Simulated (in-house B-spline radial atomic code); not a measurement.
**Og⁸¹⁺: parity violation, electron EDM and field shifts**

How strongly does Og⁸¹⁺ (core [Ar] 3d10 4s2 4p6) respond to a weak charge, an electron EDM and a larger nucleus? Each constant is a sum over states, at Dirac-Hartree-Fock, with RPA, and on Brueckner orbitals.

The numbers are computed with an in-house B-spline radial atomic code, version 1 (Dirac-Hartree-Fock, RPA and Brueckner orbitals, sums over states, B-spline basis), except any that are marked as measured or tabulated.

### Step 1. The system

- element: oganesson (Z = 118)
- charge: +81
- closed core: [Ar] 3d10 4s2 4p6
- nucleus: mass number 295, rms radius 6.135 fm
- note: configuration taken from the isoelectronic series

### Step 2. The run

The run's settings:

```ini
basis_form = 2
Z = 118
core_configuration = [Ar] 3d10 4s2 4p6
rms_radius = 6.1351936736526005
mass_number = 295
speed_of_light = 137.035999084
box_radius = 0.854
lmax = 6
intervals = 52
virtual_cutoff = 27848.0
```

Command:

```bash
python run_mb.py task.json out
```

The settings stand in task.json.

The program writes no log. Results of the run, from its result record (rounded, main fields):

```text
{
  "status": "converged",
  "levels_used [hartree]": {
    "5s1/2": [-185.9089, -185.9786],
    "6s1/2": [-120.6285, -120.6589],
    "7s1/2": [-69.14282, -69.17164],
    "5p1/2": [-181.6172, -181.6961],
    "6p1/2": [-118.2699, -118.3053],
    "7p1/2": [-67.83471, -67.86861],
    "5p3/2": [-160.0669, -160.1171],
    "6p3/2": [-104.7092, -104.7367],
    "7p3/2": [-51.39799, -51.42813],
    "4d3/2": [-251.0218, -251.1459],
    "5d3/2": [-153.6445, -153.7086],
    "6d3/2": [-101.2458, -101.283],
    "4d5/2": [-243.1345, -243.2436],
    "5d5/2": [-149.8866, -149.9479],
    "6d5/2": [-98.59825, -98.63415]
  },
  "lowest_core_excitation [hartree]": 12.214
}
```

It took 9.9 s on 1 thread of AMD EPYC 9R45 (Zen 5), shared host; peak memory 0.22 GiB.

States that the finite box pushes up (6d5/2, 7p1/2, 7p3/2, 7s1/2) are left out of the tables; the next lower states can be squeezed a little too.

Valence levels (eV):

```csv
state,DHF,Brueckner,shift
5s1/2,-5058.84,-5060.74,-1.90
6s1/2,-3282.47,-3283.30,-0.828
5p1/2,-4942.05,-4944.20,-2.15
6p1/2,-3218.29,-3219.25,-0.963
5p3/2,-4355.64,-4357.01,-1.36
6p3/2,-2849.28,-2850.03,-0.748
4d3/2,-6830.65,-6834.03,-3.38
5d3/2,-4180.88,-4182.63,-1.75
6d3/2,-2755.04,-2756.05,-1.01
```

### Step 3. Parity-violating amplitudes

The record's fields for this part:

```text
{
  "pnc": [
    ["6s1/2", "5s1/2", 0.29975, 0.28518, 0.28567],
    ["4d3/2", "5s1/2", 0.90073, 0.87321, 0.87559],
    ["6p1/2", "5p1/2", 0.23943, 0.22225, 0.22336],
    ["5p3/2", "5p1/2", 2.5305, 2.3827, 2.3908],
    ["7s1/2", "5s1/2", 0.42327, 0.42143, 0.42345]
  ]
}
```

Size of E1 per unit weak charge (10⁻¹¹ e bohr):

```csv
pair of states,DHF,RPA,Brueckner + RPA
6s1/2 – 5s1/2,0.2998,0.2852,0.2857
4d3/2 – 5s1/2,0.9007,0.8732,0.8756
6p1/2 – 5p1/2,0.2394,0.2223,0.2234
5p3/2 – 5p1/2,2.530,2.383,2.391
```

### Step 4. T-violating constants

From the result record:

```text
{
  "edm": [
    ["5s1/2", 3054.2, 2847.3, 2857.2, -29.902, -27.86, -27.957],
    ["6s1/2", 4814.3, 4743.4, 4757.5, -47.178, -46.469, -46.607],
    ["5p1/2", -3130.9, -2928.2, -2938.1, 30.655, 28.653, 28.75],
    ["6p1/2", -4872.3, -4804.9, -4819.0, 47.748, 47.073, 47.211]
  ]
}
```

Enhancement factor of the electron EDM:

```csv
state,DHF,RPA,Brueckner + RPA
5s1/2,3054,2847,2857
6s1/2,4814,4743,4758
5p1/2,-3131,-2928,-2938
6p1/2,-4872,-4805,-4819
```

### Step 5. Response to the nuclear radius

In the record:

```text
{
  "field_shift [state, GHz/fm^2 (three levels)]": [
    ["5s1/2", 94812.0, 92739.0, 92853.0],
    ["6s1/2", 55114.0, 53775.0, 53813.0],
    ["5p1/2", 29018.0, 24279.0, 24335.0],
    ["6p1/2", 17139.0, 14360.0, 14379.0],
    ["5p3/2", 0.22601, -2910.5, -2914.3],
    ["6p3/2", 0.15808, -1948.4, -1949.8],
    ["4d3/2", 0.011116, -6877.0, -6885.2],
    ["5d3/2", 0.005905, -2680.4, -2684.4],
    ["4d5/2", 1.9904e-07, -6022.4, -6031.2],
    ["5d5/2", 1.3676e-07, -2394.8, -2397.4]
  ]
}
```

Field-shift constants (GHz/fm²):

```csv
state,DHF,RPA,Brueckner + RPA
5s1/2,94812,92739,92853
6s1/2,55114,53775,53813
5p1/2,29018,24279,24335
6p1/2,17139,14360,14379
5p3/2,0.2260,-2910,-2914
6p3/2,0.1581,-1948,-1950
4d3/2,0.01112,-6877,-6885
5d3/2,0.005905,-2680,-2684
```

### Step 6. Summary of results

```
                               quantity                  value
E1 (6s1/2 – 5s1/2) per unit weak charge  0.2857 × 10⁻¹¹ e bohr
                 EDM enhancement, 5s1/2                   2857
 atomic EDM per C_SP and nucleon, 5s1/2    -27.96 × 10⁻²⁰ e cm
                     field shift, 5s1/2          92853 GHz/fm²
```

What this shows: The 6s1/2 – 5s1/2 amplitude changes by -4.9 % from DHF to RPA and by +0.17 % more on Brueckner orbitals. The EDM enhancement of 5s1/2 is 2857, so in that state the EDM exceeds the electron's own. It is not the lowest valence state computed (4d3/2). These effects come from s and p1/2 electrons at the nucleus and grow steeply with Z. 5p3/2 has no density at the nucleus, so its DHF field shift is near zero; the RPA value, -2910 GHz/fm², comes from the core's response and has the opposite sign to that of the s states. Breit, QED, the neutron skin and higher orders are left out.
